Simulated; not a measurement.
# ZnCd5Te6: further runs on a relaxed guess, part 2 of 2

This session takes a relaxed cell of ZnCd5Te6 and sets out to see whether it has a gap, which orbitals make up the states near it and how charge is shared and locate the band edges and the effective masses.

DFT PBE, scalar-relativistic, plane waves, PAW. The steps go on from the part before.

### Step 3. Band edges anywhere in the zone

The input, input.yaml:

```yaml
crystal:
  lattice:
    - [4.6259108758, 0.0, 0.0]
    - [-2.3129554379, 4.0061563341, 0.0]
    - [0.0, 0.0, 22.7301175562]
  atoms:
    - { symbol: Zn, position: [0.3333333333, 0.6666666667, 0.3329729415] }
    - { symbol: Cd, position: [0.0, 0.0, 0.0032612093] }
    - { symbol: Cd, position: [0.3333333333, 0.6666666667, 0.8336873008] }
    - { symbol: Cd, position: [0.6666666667, 0.3333333333, 0.6641052399] }
    - { symbol: Cd, position: [0.0, 0.0, 0.4945280937] }
    - { symbol: Cd, position: [0.6666666667, 0.3333333333, 0.1730130105] }
    - { symbol: Te, position: [0.3333333333, 0.6666666667, 0.95942816] }
    - { symbol: Te, position: [0.6666666667, 0.3333333333, 0.7898455235] }
    - { symbol: Te, position: [0.0, 0.0, 0.6202633965] }
    - { symbol: Te, position: [0.3333333333, 0.6666666667, 0.4508529773] }
    - { symbol: Te, position: [0.6666666667, 0.3333333333, 0.299040236] }
    - { symbol: Te, position: [0.0, 0.0, 0.1290019109] }
basis:
  ecutwfc: 420
kpoints:
  mp_grid: { grid: [12, 12, 2] }
  band_path: { path: [VBM, CBM], npoints: 2 }
hamiltonian:
  xc: pbe
scf:
  occupations: { method: gaussian, width: 0.02 }
output:
  forces: false
  stress: false
  eigenvalues: true
checkpoint:
  read: start.run
  write: ck
  compress: false
  write_wavefunctions: false
  write_every: 100000
```

Launch:

```sh
$ dft run input.yaml --threads 1 --pin off --max-ram 2560MiB --backend cpu --events-out ev --progress --plain --runs-dir out
```

Log (excerpt; [...] marks lines left out):

```text
Warning: checkpoint.read: basis.xc_grid differs: saved 2, current 1 (points along each axis for each point of the dense box; where the key is left out runs that use forces, runs that use the stress, dielectric runs by a finite field, finite-displacement phonons, runs of [...]
Warning: RAYON_NUM_THREADS=1 ignored (pool sized by the plan → 1); use --threads N
[...]
Pseudopotentials: kind: paw
Pseudopotential: Zn, paw, valence charge 12, recommended cutoff 420 eV (normal), Zn.paw
Pseudopotential: Cd, paw, valence charge 20, recommended cutoff 420 eV (normal), Cd.paw
Pseudopotential: Te, paw, valence charge 16, recommended cutoff 420 eV (normal), Te.paw
Functional definition: PBE
[...]
Crystal: 12 atoms, lattice volume = 421.237 Å³
Basis set: ecut = 420 eV, 8253 PW (Γ)
Bands: 125, of which v1, the nominal top of the filled ones, is band 104 counted from 1 (103 counted from 0)
Symmetry: 6 space group operations
Space group: P3m1 (ITA 156), of the structure as read, at distance tolerance 7.5e-5 Å
k-points: 38 of 288 (time reversal used)
[...]
SCF iter   1: F=—  HF=-86476.498166 eV  |F-HF|=—  |Δ(HF+E_count)|=         —  Δρ=4.68e-6  dr2=9.22e-8  ethr=1.16e-7  ⟨swp⟩=4.2  Hψ=32779  notcnv=0
[...]
SCF iter   3: F=-86476.498393 eV  HF=-86476.498393 eV  |F-HF|=6.14e-9  |Δ(HF+E_count)|=   1.65e-7  Δρ=8.88e-7  dr2=4.83e-9  ethr=2.11e-11  ⟨swp⟩=1.0  Hψ=11704  notcnv=0
[...]
NSCF: frozen V_eff on 34 k-points
NSCF: frozen V_eff on 34 k-points
NSCF: frozen V_eff on 34 k-points
NSCF: frozen V_eff on 4 k-points
NSCF: frozen V_eff on 4 k-points
NSCF: frozen V_eff on 4 k-points
NSCF: frozen V_eff on 4 k-points
NSCF: frozen V_eff on 4 k-points
NSCF: frozen V_eff on 4 k-points
NSCF: frozen V_eff on 3 k-points
SCF converged after 3 iterations
Free energy (F): -86476.498393 eV
[...]
E sigma→0 (E₀):  -86476.498393 eV
Fermi energy:    6.901475 eV
[...]
--- Band table (eV; the first three rows and the last of 38) ---
[...]
```

It took 4.1 min on 1 thread of Intel Xeon 6975P-C (Granite Rapids), shared host; peak memory 1.5 GiB.

start.run is the saved state of the run that this one goes on from.

### Step 4. Levels beside the edges

Edit input.yaml of step 3 so:

```diff
@@ -22,3 +22,2 @@
   mp_grid: { grid: [12, 12, 2] }
-  band_path: { path: [VBM, CBM], npoints: 2 }
 hamiltonian:
@@ -31,2 +30,35 @@
   eigenvalues: true
+  eigenstates:
+    kpoints:
+      - [0.0, 0.0, 0.0]
+      - [0.014724732, -0.007362366, 0.0]
+      - [-0.014724732, 0.007362366, 0.0]
+      - [0.0, 0.012751992, 0.0]
+      - [0.0, -0.012751992, 0.0]
+      - [0.0, 0.0, 0.072352211]
+      - [0.0, 0.0, -0.072352211]
+      - [0.010411958, 0.003811041, 0.0]
+      - [-0.010411958, -0.003811041, 0.0]
+      - [0.010411958, -0.005205979, 0.051160739]
+      - [-0.010411958, 0.005205979, -0.051160739]
+      - [0.0, 0.00901702, 0.051160739]
+      - [0.0, -0.00901702, -0.051160739]
+      - [0.008501328, 0.003111702, 0.041772569]
+      - [-0.008501328, -0.003111702, -0.041772569]
+      - [0.0, 0.0, 0.0]
+      - [0.014724732, -0.007362366, 0.0]
+      - [-0.014724732, 0.007362366, 0.0]
+      - [0.0, 0.012751992, 0.0]
+      - [0.0, -0.012751992, 0.0]
+      - [0.0, 0.0, 0.072352211]
+      - [0.0, 0.0, -0.072352211]
+      - [0.010411958, 0.003811041, 0.0]
+      - [-0.010411958, -0.003811041, 0.0]
+      - [0.010411958, -0.005205979, 0.051160739]
+      - [-0.010411958, 0.005205979, -0.051160739]
+      - [0.0, 0.00901702, 0.051160739]
+      - [0.0, -0.00901702, -0.051160739]
+      - [0.008501328, 0.003111702, 0.041772569]
+      - [-0.008501328, -0.003111702, -0.041772569]
+    e_range: [-2.066023, 2.066023]
 checkpoint:
```

Launch:

```sh
$ dft run input.yaml --threads 1 --pin off --max-ram 2560MiB --backend cpu --events-out ev --progress --plain --runs-dir out
```

Log:

```text
Warning: checkpoint.read: basis.xc_grid differs: saved 2, current 1 (points along each axis for each point of the dense box; where the key is left out runs that use forces, runs that use the stress, dielectric runs by a finite field, finite-displacement phonons, runs of phonons.displacement_patterns under a GGA or a meta-GGA, phonons by method: dfpt, dielectric runs by the response, runs on support functions, runs on PAW files under a meta-GGA or a hybrid on one, runs at kind: all_electron or under a hybrid on a GGA, runs under a text's formulas of a gradient, and runs on PAW files that evaluate rPW86 or Becke's exchange or LYP's correlation can take a finer level, which can go by the root key accuracy; a number is taken as typed: the saved number, typed, holds this deck to the state's level, where the deck is accepted there); the SCF iterates at this deck's level from the saved density; a trajectory continued from that state goes on on another energy surface; basis.xc_grid: 2, typed and accepted, keeps it on the saved one
Warning: RAYON_NUM_THREADS=1 ignored (pool sized by the plan → 1); use --threads N
[... 10 set-up lines as earlier in the session ...]
Crystal: 12 atoms, lattice volume = 421.237 Å³
Basis set: ecut = 420 eV, 8253 PW (Γ)
Bands: 125, of which v1, the nominal top of the filled ones, is band 104 counted from 1 (103 counted from 0)
[... 2 set-up lines as earlier in the session ...]
k-points: 38 of 288 (time reversal used)
[... 7 set-up lines as earlier in the session ...]
Initial density: read from a saved state, or passed on in memory by an earlier SCF of this step, an earlier step, the calling program or the single point that the run made first
[... 2 set-up lines as earlier in the session ...]
iter 1 solved again at ethr=1.16e-7 eV; its pass at ethr=3.10e-3 eV (dr2=2.41e-4 eV) is discarded
SCF iter   1: F=—  HF=-86476.498166 eV  |F-HF|=—  |Δ(HF+E_count)|=         —  Δρ=4.68e-6  dr2=9.22e-8  ethr=1.16e-7  ⟨swp⟩=4.2  Hψ=32779  notcnv=0
eigensolver tolerance schedule: the retry pair's looser diagonalisation over-reported the residual by 2608.20 of it (diagonalisation noise at 0.11 of the residual, at the tolerance the schedule requests for it); recorded, not acted on — ethr = c·dr2/N_el stays at c = 1.0e-1
preconditioner: auto → Resta (q_TF=auto, 2.426 Å⁻¹)  ε∞=4.1  [insulator: Δε(μ)=0.566 eV  Ē_g=10.748 eV  σ=0.020 eV  W_gap=1.00  n_scr=94 (ndim 8)  ℏωp=18.8 eV  f_vac=0.191  D(μ)=0.00/eV (n_scr^D=0)  ε∞_Penn≈4.1]
SCF iter   2: F=—  HF=-86476.498393 eV  |F-HF|=—  |Δ(HF+E_count)|=   2.28e-4  Δρ=3.06e-6  dr2=4.39e-8  ethr=4.43e-11  ⟨swp⟩=6.8  Hψ=16845  notcnv=0
SCF iter   3: F=-86476.498393 eV  HF=-86476.498393 eV  |F-HF|=6.14e-9  |Δ(HF+E_count)|=   1.65e-7  Δρ=8.88e-7  dr2=4.83e-9  ethr=2.11e-11  ⟨swp⟩=1.0  Hψ=11704  notcnv=0
SCF 1 converged in 3 iterations: F = -86476.498393 eV  dr2 = 4.83e-9
NSCF: frozen V_eff on 30 k-points
SCF converged after 3 iterations
Free energy (F): -86476.498393 eV
Harris-Foulkes:  -86476.498393 eV  (|F-HF|=6.14e-9)
Internal energy: -86476.498393 eV  (E = F + TS)
E sigma→0 (E₀):  -86476.498393 eV
Fermi energy:    6.901475 eV
--- Per-component energies (eV) ---
  E_band       = -4356.365924
  E_kinetic    = 3733.432985
  E_local      = -31425.846165  (includes V_loc(G=0)·N_el)
  E_nonlocal   = -1079.456271
  E_hartree    = 15789.227827
  E_xc         = -1762.891144
  E_vxc        = -1779.852666  (∫ρ·V_xc dr)
  E_paw        = -50221.401705  (= ΣΔE_a)
  E_vpaw       = -5383.105438  (= ΣTr[D̂ρ^β])
  E_aug_tail   = -0.001378  (compensation charges beyond the density's cutoff)
  E_ewald      = -21509.562542
  E_smearing   = -0.000000  (= −TS)
  E_closure    = 0.000000  (closes the sum)
  Σ components = -86476.498393   (vs F -86476.498393, Δ=0.00e0)
--- Band table (eV; the first three rows and the last of 38) ---
  k-point 0: bands = ["-95.4341", "-95.4176", "-95.3997", "-95.3811", "-95.3620", "-56.4963", "-56.4960", "-56.4960", "-56.4801", "-56.4801", "-56.4793", "-56.4622", "-56.4622", "-56.4614", "-56.4436", "-56.4436", "-56.4429", "-56.4249", "-56.4249", "-56.4225", "-29.4585", "-29.4585", "-29.4414", "-29.4414", "-29.4414", "-29.3564", "-29.3528", "-29.3528", "-29.3467", "-29.3467", "-29.3397", "-29.3353", "-29.3353", "-29.3280", "-29.3280", "-29.3210", "-29.3167", "-29.3167", "-29.3095", "-29.3095", "-29.3021", "-29.2979", "-29.2979", "-29.2906", "-29.2906", "-29.2800", "-29.2755", "-29.2755", "-29.2680", "-29.2680", "-4.3984", "-4.2534", "-4.2018", "-4.0530", "-4.0135", "-3.9187", "-1.5282", "-1.5282", "-1.5042", "-1.5042", "-1.5022", "-1.4855", "-1.4855", "-1.4656", "-1.4656", "-1.4423", "-1.4404", "-1.4404", "-1.3221", "-1.3221", "-1.3148", "-1.3056", "-1.3056", "-1.2876", "-1.2876", "-1.2692", "-1.2692", "-1.2544", "-1.2544", "-1.2045", "-1.0481", "-0.0008", "-0.0008", "0.0874", "0.1284", "0.1284", "2.3645", "3.1024", "3.1859", "4.8230", "4.9215", "5.7748", "5.7748", "6.0271", "6.0271", "6.1032", "6.1032", "6.3769", "6.3769", "6.4343", "6.4343", "6.5566", "6.6182", "6.6182", "7.1842", "7.9538", "8.4359", "8.4684", "8.5494", "8.6195", "11.1251", "11.1251", "11.1336", "11.1840", "11.4535", "11.4591", "11.4591", "11.6281", "11.6281", "11.7556", "11.7556", "11.9079", "11.9079", "11.9381", "11.9381"]
  k-point 1: bands = ["-95.4341", "-95.4176", "-95.3997", "-95.3811", "-95.3620", "-56.4964", "-56.4960", "-56.4960", "-56.4801", "-56.4801", "-56.4794", "-56.4622", "-56.4622", "-56.4614", "-56.4436", "-56.4436", "-56.4429", "-56.4249", "-56.4249", "-56.4225", "-29.4585", "-29.4585", "-29.4414", "-29.4414", "-29.4414", "-29.3564", "-29.3528", "-29.3528", "-29.3467", "-29.3467", "-29.3397", "-29.3353", "-29.3353", "-29.3280", "-29.3280", "-29.3210", "-29.3167", "-29.3167", "-29.3095", "-29.3095", "-29.3021", "-29.2979", "-29.2979", "-29.2906", "-29.2906", "-29.2800", "-29.2755", "-29.2755", "-29.2680", "-29.2680", "-4.3963", "-4.2739", "-4.1538", "-4.1084", "-3.9793", "-3.9271", "-1.5282", "-1.5282", "-1.5059", "-1.5043", "-1.5043", "-1.4855", "-1.4855", "-1.4656", "-1.4656", "-1.4404", "-1.4404", "-1.4269", "-1.3435", "-1.3221", "-1.3221", "-1.3056", "-1.3056", "-1.2877", "-1.2877", "-1.2692", "-1.2692", "-1.2544", "-1.2544", "-1.1760", "-1.0599", "-0.0008", "-0.0008", "0.0868", "0.1284", "0.1284", "2.5277", "2.6278", "3.8983", "3.9835", "5.7769", "5.7769", "5.7873", "5.9074", "5.9943", "5.9943", "6.1900", "6.1900", "6.2596", "6.2596", "6.5303", "6.5303", "6.5833", "6.5833", "7.6018", "7.8720", "8.1844", "8.5364", "8.5831", "8.6468", "11.0616", "11.1444", "11.1444", "11.2151", "11.4039", "11.4039", "11.6336", "11.6336", "11.7306", "11.8356", "11.8356", "11.8668", "11.8668", "11.9315", "11.9315"]
  k-point 2: bands = ["-95.4341", "-95.4176", "-95.3997", "-95.3811", "-95.3620", "-56.4963", "-56.4960", "-56.4960", "-56.4801", "-56.4801", "-56.4794", "-56.4622", "-56.4622", "-56.4614", "-56.4436", "-56.4436", "-56.4429", "-56.4249", "-56.4249", "-56.4225", "-29.4585", "-29.4585", "-29.4414", "-29.4414", "-29.4414", "-29.3564", "-29.3528", "-29.3528", "-29.3467", "-29.3467", "-29.3397", "-29.3353", "-29.3353", "-29.3280", "-29.3279", "-29.3210", "-29.3167", "-29.3167", "-29.3095", "-29.3094", "-29.3021", "-29.2979", "-29.2979", "-29.2906", "-29.2906", "-29.2799", "-29.2755", "-29.2754", "-29.2680", "-29.2680", "-4.3733", "-4.2332", "-4.1827", "-4.0394", "-4.0002", "-3.9073", "-1.5235", "-1.5172", "-1.5019", "-1.4992", "-1.4914", "-1.4803", "-1.4764", "-1.4603", "-1.4576", "-1.4380", "-1.4349", "-1.4283", "-1.3300", "-1.3223", "-1.3094", "-1.3054", "-1.3047", "-1.2874", "-1.2830", "-1.2728", "-1.2690", "-1.2556", "-1.2538", "-1.1863", "-1.0335", "0.0017", "0.0031", "0.0912", "0.1285", "0.1285", "2.3948", "3.1045", "3.1925", "4.7044", "4.8219", "5.4608", "5.6783", "5.6914", "5.8573", "5.9122", "5.9682", "6.0789", "6.0974", "6.2148", "6.2718", "6.4607", "6.5194", "6.5423", "7.7476", "8.2799", "8.6895", "8.7672", "8.8756", "8.9350", "10.7697", "11.0526", "11.1494", "11.2385", "11.3070", "11.4391", "11.5069", "11.6388", "11.7722", "11.7889", "11.8346", "11.9283", "11.9607", "12.0233", "12.1797"]
  k-point 37: bands = ["-95.4341", "-95.4176", "-95.3997", "-95.3811", "-95.3620", "-56.4963", "-56.4960", "-56.4960", "-56.4801", "-56.4801", "-56.4793", "-56.4622", "-56.4622", "-56.4614", "-56.4437", "-56.4437", "-56.4429", "-56.4250", "-56.4250", "-56.4225", "-29.4583", "-29.4582", "-29.4415", "-29.4415", "-29.4411", "-29.3561", "-29.3529", "-29.3528", "-29.3466", "-29.3465", "-29.3394", "-29.3355", "-29.3353", "-29.3278", "-29.3277", "-29.3207", "-29.3168", "-29.3167", "-29.3093", "-29.3092", "-29.3018", "-29.2980", "-29.2979", "-29.2905", "-29.2904", "-29.2797", "-29.2756", "-29.2755", "-29.2678", "-29.2677", "-3.9108", "-3.8886", "-3.8704", "-3.8518", "-3.8293", "-3.7399", "-1.4568", "-1.4469", "-1.4429", "-1.4290", "-1.4251", "-1.4100", "-1.4073", "-1.3912", "-1.3888", "-1.3445", "-1.3334", "-1.3206", "-1.3125", "-1.3028", "-1.2929", "-1.2841", "-1.2749", "-1.2670", "-1.2644", "-1.2559", "-1.0110", "-0.8575", "-0.8396", "-0.8211", "-0.8053", "0.0530", "0.1022", "0.1069", "0.1247", "0.2601", "2.2880", "2.6378", "2.6788", "2.6976", "2.7152", "2.7253", "4.1111", "4.2233", "4.2956", "4.3121", "4.3306", "4.3318", "5.2281", "5.2339", "5.2344", "5.2557", "5.2610", "5.3374", "9.7852", "9.7875", "9.7986", "9.8181", "9.8461", "9.9288", "11.2708", "11.4998", "11.5098", "11.5236", "11.5454", "11.7301", "12.4358", "12.5786", "12.6510", "12.6572", "12.6831", "12.7256", "13.3747", "13.8985", "13.9556"]
```

Wall time 2.9 min (1 thread of Intel Xeon 6975P-C (Granite Rapids), shared host); peak memory 1.5 GiB.

The search puts the valence top at k = (0.000, 0.000, 0.000) and the conduction bottom at (0.000, 0.000, 0.000), 0.57 eV apart.

Effective masses from the curvature, by central differences over 0.02 1/Å, in electron masses along Cartesian directions (n/a: flat, of the wrong sign, or not an extremum):

| carrier | band | x | y | z | [110] | [101] | [011] | [111] |
| --- | --- | --- | --- | --- | --- | --- | --- | --- |
| hole | 104 | 0.81 | 0.80 | 1.36 | 0.81 | 1.05 | 0.63 | 1.49 |
| hole | 103 | 0.06 | 0.06 | 1.36 | 0.06 | 0.12 | 0.13 | 0.09 |
| electron | 105 | 0.06 | 0.06 | 0.06 | 0.06 | 0.06 | 0.06 | 0.06 |

Spin-orbit coupling is left out. With atoms this heavy it splits and remixes the bands at the edges, so these masses, of holes above all, would change.

### Step 5. Outcome

What follows sums up all 2 parts.

```
                                     quantity                                         value
                                          gap                   0.57 eV, direct on the path
                            gap over the zone                               0.57 eV, direct
valence top, conduction bottom (fractional k)  (0.000, 0.000, 0.000), (0.000, 0.000, 0.000)
                                  hole masses  0.06 to 1.49 m0 along the directions sampled
                              electron masses  0.06 to 0.06 m0 along the directions sampled
```

In words: It has a gap of 0.57 eV, with the valence top at Γ and the conduction bottom at Γ on the path. Of the projected weight, the top eV of the valence band is Te 5p (96 %), and the lowest eV of the conduction band Cd 5s (30 %) and Te 5p (30 %). The curvatures give 0.06 m0 for electrons and 0.06 to 1.49 m0 for holes. These cover the sampled directions only. These runs have no spin-orbit coupling; with Te it would split and shift bands.
